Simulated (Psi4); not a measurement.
**BiFH2 (BiH2F): levels of theory compared**

We compute a comparison of 5 runs (TPSSh/def2-SVP, M06-2X/def2-SVPD, UB86bPBE/def2-TZVP, PW91/def2-TZVPD, MP2/def2-TZVP) of BiFH2 (BiH2F). 

The calculation is run with Psi4 1.11.

**1. The structure to begin with**

BiFH2 has 4 atoms, charge 0, and is taken as a singlet. SMILES: `[H][Bi]([H])[F]`. The shape comes from GFN2-xTB, which is rough for such elements, and wasn't checked as a minimum.

Bond lengths: Bi1–F4 2.086 Å, Bi1–H2 1.769 Å, Bi1–H3 1.768 Å. Angles: H2–Bi1–F4 90.5°, H3–Bi1–F4 90.5°, H2–Bi1–H3 87.9°.

**2. Energy and gradient at TPSSh/def2-SVP (core potential) (run 1)**

Contents of job.json:

```json
{
  "schema_name": "qcschema_input",
  "schema_version": 1,
  "molecule": {
    "schema_name": "qcschema_molecule",
    "schema_version": 2,
    "symbols": ["Bi", "H", "H", "F"],
    "geometry": [0.05744767, 0.12526994, 1.53912524, 2.76508506, 0.08704079, -0.4195381, -1.21035069, 2.47998208, -0.46404115, -1.61218205, -2.69229281, -0.65554599],
    "molecular_charge": 0,
    "molecular_multiplicity": 1,
    "fix_symmetry": "c1",
    "fix_com": true,
    "fix_orientation": true
  },
  "driver": "gradient",
  "model": {
    "method": "tpssh",
    "basis": "def2-SVP"
  },
  "keywords": {
    "reference": "rks",
    "puream": true,
    "e_convergence": 1e-09,
    "d_convergence": 1e-08,
    "scf_type": "pk",
    "dft_radial_points": 99,
    "dft_spherical_points": 590,
    "scf_properties": ["MAYER_INDICES", "LOWDIN_CHARGES", "QUADRUPOLE"]
  }
}
```

Run with:

```console
$ psi4 --qcschema job.json -n 1 --memory 1600MB
```

stdout:

```text
Psi4 1.11 release

gradient() will perform analytic gradient computation.

   => Loading Basis Set <=

    Name: DEF2-SVP
    Role: ORBITAL
    Keyword: BASIS

    !!!  WARNING: ECP capability is in beta. Please check occupations closely.  !!!

         ---------------------------------------------------------
                                   SCF
                              RKS Reference
                        1 Threads,   1525 MiB Core
         ---------------------------------------------------------

  ==> Geometry <==

    Molecular point group: c1
    Full point group: C1

    Geometry (in Bohr), charge = 0, multiplicity = 1:

[... 142 lines left out ...]
                        Total Energy        Delta E     RMS |[F,P]|
[... 5 lines left out ...]
   @RKS iter   4:  -315.51062215182861   -1.20933e-02   7.31002e-04 ADIIS/DIIS
[... 4 lines left out ...]
   @RKS iter   9:  -315.51115710098748   -9.79071e-10   1.60827e-07 DIIS
[... 35 lines left out ...]
  @RKS Final Energy:  -315.51115710102368
[... 7 lines left out ...]
    Empirical Dispersion Energy =           0.0000000000000000
[... 18 lines left out ...]
 Dipole Z            :        -27.5509163           28.6163874            1.0654710
[... 125 lines left out ...]
    Blocking Scheme        =         OCTREE
    BS radius alpha        =              1
    Pruning alpha          =              1
    Radial Points          =             99
    Spherical Points       =            590
    Total Points           =         221012
    Total Blocks           =           1665
    Max Points             =            256
    Max Functions          =             50
    Weights Tolerance      =       1.00E-15

  -Total Gradient:
     Atom            X                  Y                   Z
    ------   -----------------  -----------------  -----------------
       1        0.010212403822     0.017189169493     0.002454377975
       2       -0.010156946745    -0.001380972436     0.003442367489
       3        0.003525985778    -0.009640654292     0.003670908124
       4       -0.003581222130    -0.006168024060    -0.009613400913

	total time  =          3 seconds =       0.05 minutes

    Psi4 run time: 0:00:18.73
```

The result, in JSON:

```text
{
 "driver": "gradient",
 "model": {
  "method": "tpssh",
  "basis": "def2-SVP"
 },
 "success": true,
 "return_result": [0.010212403821706535, 0.017189169492503646, 0.0024543779754865602, -0.010156946745369377, -0.001380972436175804, 0.003442367488517034, 0.0035259857778096454, -0.00964065429247947, 0.0036709081240343805, -0.0035812221304435954, -0.0061680240604277264, -0.009613400912606804],
 "properties": {
  "calcinfo_nbasis": 50,
  "calcinfo_nmo": 50,
  "calcinfo_nalpha": 17,
  "calcinfo_nbeta": 17,
  "calcinfo_natom": 4,
  "nuclear_repulsion_energy": 69.95401773092239,
  "return_energy": -315.5111571010237,
  "return_gradient": [0.010212403821706535, 0.017189169492503646, 0.0024543779754865602, -0.010156946745369377, -0.001380972436175804, 0.003442367488517034, 0.0035259857778096454, -0.00964065429247947, 0.0036709081240343805, -0.0035812221304435954, -0.0061680240604277264, -0.009613400912606804],
  "scf_one_electron_energy": -653.6092418671637,
  "scf_two_electron_energy": 293.7653024710226,
  "scf_xc_energy": -25.621235435804937,
  "scf_dipole_moment": [0.4784704318233093, 0.8163341895912666, 1.0654710279607151],
  "scf_total_energy": -315.5111571010237,
  "scf_total_gradient": [0.010212403821706535, 0.017189169492503646, 0.0024543779754865602, -0.010156946745369377, -0.001380972436175804, 0.003442367488517034, 0.0035259857778096454, -0.00964065429247947, 0.0036709081240343805, -0.0035812221304435954, -0.0061680240604277264, -0.009613400912606804],
  "scf_iterations": 11
 }
}
```

Run time: 20 s. Hardware: 1 thread of Intel Xeon Platinum 8259CL at 2.50GHz (Skylake/Cascade Lake), shared host; peak memory 0.92 GiB.

**3. The energy at M06-2X/def2-SVPD (core potential) (run 2)**

Contents of bifh2.py:

```python
import psi4

psi4.set_memory('1600 MB')
psi4.set_num_threads(1)
psi4.core.set_output_file('psi4.out', False)

molecule = psi4.geometry("""
Bi
H 1 1.768523
H 1 1.768169 2 87.94325
F 1 2.086254 3 90.52848 2 -90.47892
symmetry c1
""")

options = {'basis': 'def2-SVPD', 'puream': True, 'e_convergence': 1e-09, 'd_convergence': 1e-08, 'scf_type': 'pk', 'dft_radial_points': 99, 'dft_spherical_points': 590}
psi4.set_options(options)

e_tot, wfn = psi4.energy("m06-2x", molecule=molecule, return_wfn=True)
print('E =', round(e_tot, 9))
for k, v in sorted(psi4.core.scalar_variables().items()):
    print(f'{k:45s} {v:18.10f}')
```

Run with:

```console
$ python bifh2.py
```

psi4.out:

```text
=> Loading Basis Set <=

    Name: DEF2-SVPD
    Role: ORBITAL
    Keyword: BASIS

    !!!  WARNING: ECP capability is in beta. Please check occupations closely.  !!!

         ---------------------------------------------------------
                                   SCF
                              RKS Reference
                        1 Threads,   1525 MiB Core
         ---------------------------------------------------------

  ==> Geometry <==

    Molecular point group: c1
    Full point group: C1

    Geometry (in Angstrom), charge = 0, multiplicity = 1:

[... 93 lines left out ...]
    Weights Tolerance      =       1.00E-15
[... 51 lines left out ...]
   @RKS iter   2:  -315.25366717141645   -1.79664e-02   9.32770e-03 DIIS/ADIIS
[... 3 lines left out ...]
   @RKS iter   6:  -315.40922167122119   -8.63106e-06   1.25685e-05 DIIS
[... 3 lines left out ...]
   @RKS iter  10:  -315.40922262613674   -2.17824e-10   3.22411e-08 DIIS
[... 29 lines left out ...]
    Final Occupation by Irrep:
[... 11 lines left out ...]
    Two-Electron Energy =                 281.6293394560225352
[... 3 lines left out ...]
    Total Energy =                       -315.4092226261481073
[... 1 line left out ...]
Computation Completed

Properties will be evaluated at   0.000000,   0.000000,   0.000000 [a0]

Properties computed using the SCF density matrix

 Multipole Moments:

 ------------------------------------------------------------------------------------
     Multipole            Electronic (a.u.)      Nuclear  (a.u.)        Total (a.u.)
 ------------------------------------------------------------------------------------

 L = 1.  Multiply by 2.5417464519 to convert [e a0] to [Debye]
 Dipole X            :        -26.0320658           24.4076722           -1.6243936
 Dipole Y            :         -2.8252695            2.6240303           -0.2012392
 Dipole Z            :         -2.9441120            2.7341899           -0.2099221
 Magnitude           :                                                    1.6502179

 ------------------------------------------------------------------------------------

	total time  =         19 seconds =       0.32 minutes
```

On the terminal:

```text
E = -315.409222626
CURRENT ENERGY                                   -315.4092226261
CURRENT REFERENCE ENERGY                         -315.4092226261
DD SOLVATION ENERGY                                 0.0000000000
DFT FUNCTIONAL TOTAL ENERGY                      -315.4092226261
DFT TOTAL ENERGY                                 -315.4092226261
DFT VV10 ENERGY                                     0.0000000000
DFT XC ENERGY                                     -13.6880951076
GRID ELECTRONS ALPHA                               17.0000012596
GRID ELECTRONS BETA                                17.0000012596
GRID ELECTRONS TOTAL                               34.0000025192
NUCLEAR REPULSION ENERGY                           69.9540243321
ONE-ELECTRON ENERGY                              -653.3044913067
PCM POLARIZATION ENERGY                             0.0000000000
PE ENERGY                                           0.0000000000
SCF ITERATION ENERGY                             -315.4092226261
SCF ITERATIONS                                     12.0000000000
SCF TOTAL ENERGY                                 -315.4092226261
TWO-ELECTRON ENERGY                               281.6293394560
XC GRID RADIAL POINTS                              99.0000000000
XC GRID SPHERICAL POINTS                          590.0000000000
XC GRID TOTAL POINTS                           223638.0000000000
```

It took 20 s on 1 thread of Intel Xeon Platinum 8259CL at 2.50GHz (Skylake/Cascade Lake), shared host; peak memory 0.79 GiB.

Run 3 isn't shown in full; the table further down has it.

**4. Energy and one-electron properties at PW91/def2-TZVPD (core potential) (run 4)**

Contents of bifh2.json:

```json
{
 "schema_name": "qcschema_input",
 "schema_version": 1,
 "molecule": {
  "schema_name": "qcschema_molecule",
  "schema_version": 2,
  "symbols": ["Bi", "H", "H", "F"],
  "geometry": [0.05744767, 0.12526994, 1.53912524, 2.76508506, 0.08704079, -0.4195381, -1.21035069, 2.47998208, -0.46404115, -1.61218205, -2.69229281, -0.65554599],
  "molecular_charge": 0,
  "molecular_multiplicity": 1
 },
 "driver": "energy",
 "model": {
  "method": "pw91",
  "basis": "def2-TZVPD"
 },
 "keywords": {
  "reference": "rks",
  "scf_type": "pk",
  "scf_properties": ["WIBERG_LOWDIN_INDICES", "LOWDIN_CHARGES", "ESP_AT_NUCLEI", "QUADRUPOLE"]
 }
}
```

Run with:

```console
$ psi4 --qcschema bifh2.json -n 1 --memory 1600MB
```

stdout:

```text
Psi4 1.11 release

   => Loading Basis Set <=

    Name: DEF2-TZVPD
    Role: ORBITAL
    Keyword: BASIS

    !!!  WARNING: ECP capability is in beta. Please check occupations closely.  !!!

         ---------------------------------------------------------
                                   SCF
                              RKS Reference
                        1 Threads,   1525 MiB Core
         ---------------------------------------------------------

  ==> Geometry <==

    Molecular point group: c1
    Full point group: C1

    Geometry (in Bohr), charge = 0, multiplicity = 1:

[... 91 lines left out ...]
    Weights Tolerance      =       1.00E-15
[... 51 lines left out ...]
   @RKS iter   2:  -315.31111673698194    1.44657e-01   1.02459e-02 ADIIS/DIIS
[... 3 lines left out ...]
   @RKS iter   6:  -315.81144395639302   -4.91974e-04   6.83197e-05 DIIS
[... 3 lines left out ...]
  Energy and wave function converged.
[... 38 lines left out ...]
    One-Electron Energy =                -653.6038306578386710
[... 3 lines left out ...]
    VV10 Nonlocal Energy =                  0.0000000000000000
[... 27 lines left out ...]
 Dipole Z            :         17.9939196          -16.9598178            1.0341018
[... 17 lines left out ...]
  Total alpha = 17.00000, Total beta = 17.00000, Total charge =  0.00000

  Wiberg Bond Indices using Orthogonal Lowdin Orbitals:

  Irrep: 1 Size: 4 x 4

                 1                   2                   3                   4

    1     0.00000000000000     1.17456015461449     1.17486582168365     1.56464207820432
    2     1.17456015461449     0.00000000000000     0.13528029772681     0.14726018667798
    3     1.17486582168365     0.13528029772681     0.00000000000000     0.14721659963776
    4     1.56464207820432     0.14726018667798     0.14721659963776     0.00000000000000

  Atomic Valences:

 #  #
 Irrep: 1
      1:    3.914068054502457
      2:    1.457100639019276
      3:    1.457362719048211
      4:    1.859118864520067

	total time  =          9 seconds =       0.15 minutes

    Psi4 run time: 0:00:09.15
```

The result, in JSON:

```text
{
 "driver": "energy",
 "model": {
  "method": "pw91",
  "basis": "def2-TZVPD"
 },
 "success": true,
 "return_result": -315.8114673116592,
 "properties": {
  "calcinfo_nbasis": 114,
  "calcinfo_nmo": 114,
  "calcinfo_nalpha": 17,
  "calcinfo_nbeta": 17,
  "calcinfo_natom": 4,
  "nuclear_repulsion_energy": 69.95401773092237,
  "return_energy": -315.8114673116592,
  "scf_one_electron_energy": -653.6038306578387,
  "scf_two_electron_energy": 296.2583672186588,
  "scf_xc_energy": -28.42002160340171,
  "scf_dipole_moment": [0.49831543916363685, 0.8486583794769267, 1.0341018386355607],
  "scf_total_energy": -315.8114673116592,
  "scf_iterations": 9
 }
}
```

Run time: 11 s. Hardware: 1 thread of Intel Xeon Platinum 8259CL at 2.50GHz (Skylake/Cascade Lake), shared host; peak memory 0.62 GiB.

Atomic charges (e):

```csv
atom,Löwdin
Bi1,+1.052
H2,-0.192
H3,-0.192
F4,-0.668
```

**5. Energy and gradient at MP2/def2-TZVP (density fitting, core potential, density fitting for correlation) (run 5)**

Contents of input.json:

```json
{
 "schema_name": "qcschema_input",
 "schema_version": 1,
 "molecule": {
  "schema_name": "qcschema_molecule",
  "schema_version": 2,
  "symbols": ["Bi", "H", "H", "F"],
  "geometry": [0.05744767, 0.12526994, 1.53912524, 2.76508506, 0.08704079, -0.4195381, -1.21035069, 2.47998208, -0.46404115, -1.61218205, -2.69229281, -0.65554599],
  "molecular_charge": 0,
  "molecular_multiplicity": 1
 },
 "driver": "gradient",
 "model": {
  "method": "mp2",
  "basis": "def2-TZVP"
 },
 "keywords": {
  "reference": "rhf",
  "scf_type": "df",
  "num_frozen_docc": 5,
  "mp2_type": "df"
 }
}
```

Run with:

```console
$ psi4 --qcschema input.json -n 1 --memory 1600MB
```

stdout:

```text
Psi4 1.11 release

gradient() will perform analytic gradient computation.

   => Loading Basis Set <=

    Name: DEF2-TZVP
    Role: ORBITAL
    Keyword: BASIS

    !!!  WARNING: ECP capability is in beta. Please check occupations closely.  !!!

         ---------------------------------------------------------
                                   SCF
                              RHF Reference
                        1 Threads,   1525 MiB Core
         ---------------------------------------------------------

  ==> Geometry <==

    Molecular point group: c1
    Full point group: C1

    Geometry (in Bohr), charge = 0, multiplicity = 1:

[... 104 lines left out ...]
   @DF-RHF iter   5:  -314.18924942622147   -2.33062e-04   3.77614e-05 DIIS
[... 6 lines left out ...]
   @DF-RHF iter  12:  -314.18927790704026   -2.24532e-11   1.56810e-08 DIIS
[... 35 lines left out ...]
  @DF-RHF Final Energy:  -314.18927790704413
[... 23 lines left out ...]
 Dipole Z            :         18.1838627          -16.9598178            1.2240449
[... 148 lines left out ...]
	 Same-Spin Energy          =      -0.2141123367200784 [Eh]
[... 11 lines left out ...]
	 SCS Total Energy          =    -314.8330430260209027 [Eh]
[... 2 lines left out ...]
  -Total Gradient:
     Atom            X                  Y                   Z
    ------   -----------------  -----------------  -----------------
       1        0.010187790963     0.017386780186     0.014962475080
       2       -0.002996856762    -0.000680545406    -0.000672113082
       3        0.000862149325    -0.003025664763    -0.000555158231
       4       -0.008053083525    -0.013680570016    -0.013735203765

	total time  =          3 seconds =       0.05 minutes

    Psi4 run time: 0:00:04.98
```

The result, in JSON:

```text
{
 "driver": "gradient",
 "model": {
  "method": "mp2",
  "basis": "def2-TZVP"
 },
 "success": true,
 "return_result": [0.010187790963060044, 0.017386780186360765, 0.014962475079716047, -0.002996856762372744, -0.0006805454058821846, -0.0006721130821643641, 0.0008621493251497738, -0.0030256647633380308, -0.0005551582307762649, -0.008053083525246502, -0.013680570016404627, -0.013735203764797673],
 "properties": {
  "calcinfo_nbasis": 93,
  "calcinfo_nmo": 93,
  "calcinfo_nalpha": 17,
  "calcinfo_nbeta": 17,
  "calcinfo_natom": 4,
  "nuclear_repulsion_energy": 69.95401773092237,
  "return_energy": -314.88038552715597,
  "return_gradient": [0.010187790963060044, 0.017386780186360765, 0.014962475079716047, -0.002996856762372744, -0.0006805454058821846, -0.0006721130821643641, 0.0008621493251497738, -0.0030256647633380308, -0.0005551582307762649, -0.008053083525246502, -0.013680570016404627, -0.013735203764797673],
  "scf_one_electron_energy": -653.4563104719689,
  "scf_two_electron_energy": 269.3130148340024,
  "scf_dipole_moment": [0.6278411124411392, 1.0677905736900009, 1.2240448843899436],
  "scf_total_energy": -314.18927790704413,
  "scf_iterations": 16,
  "mp2_same_spin_correlation_energy": -0.21411233672007843,
  "mp2_opposite_spin_correlation_energy": -0.4769952833917376,
  "mp2_singles_energy": -5.3090007824476495e-28,
  "mp2_doubles_energy": -0.691107620111816,
  "mp2_correlation_energy": -0.691107620111816,
  "mp2_total_energy": -314.88038552715597
 }
}
```

Run time: 6.3 s. Hardware: 1 thread of Intel Xeon Platinum 8259CL at 2.50GHz (Skylake/Cascade Lake), shared host; peak memory 0.27 GiB.

**6. The series**

```csv
run,level,task,SCF convergence threshold,density convergence threshold,energy (Eh),dipole moment (D),HOMO energy (eV),LUMO energy (eV),wall time
1,TPSSh/def2-SVP (core potential),gradient,1e-09,1e-08,-315.511157,3.62,-7.33,-2.02,20 s
2,M06-2X/def2-SVPD (core potential),energy,1e-09,1e-08,-315.409223,4.19,-9.46,-0.96,20 s
3,UB86bPBE/def2-TZVP (core potential),energy,–,–,-315.801608,3.63,-6.98,-2.72,8.4 s
4,PW91/def2-TZVPD (core potential),properties,–,–,-315.811467,3.63,-7.10,-2.88,11 s
5,"MP2/def2-TZVP (density fitting, core potential, density fitting for correlation)",gradient,–,–,-314.880386,–,–,–,6.3 s
```

**7. What came out**

```
                                          quantity          value
                               run 5: total energy  -314.88039 Eh
run 5: correlation energy (5 core orbitals frozen)     -691.1 mEh
                   run 5: largest force on an atom     1.291 eV/Å
```

In words: Among the runs that give it from their own density at one geometry, the dipole moment runs from 3.62 D (TPSSh/def2-SVP) to 4.19 D (M06-2X/def2-SVPD). Basis or surroundings differ between these two runs. Among the runs that give it from their own density at one geometry, the HOMO–LUMO gap runs from 4.22 eV (PW91/def2-TZVPD) to 8.50 eV (M06-2X/def2-SVPD). Totals of different functionals can't be ranked against each other. All runs together took 66 s, the longest 20 s.
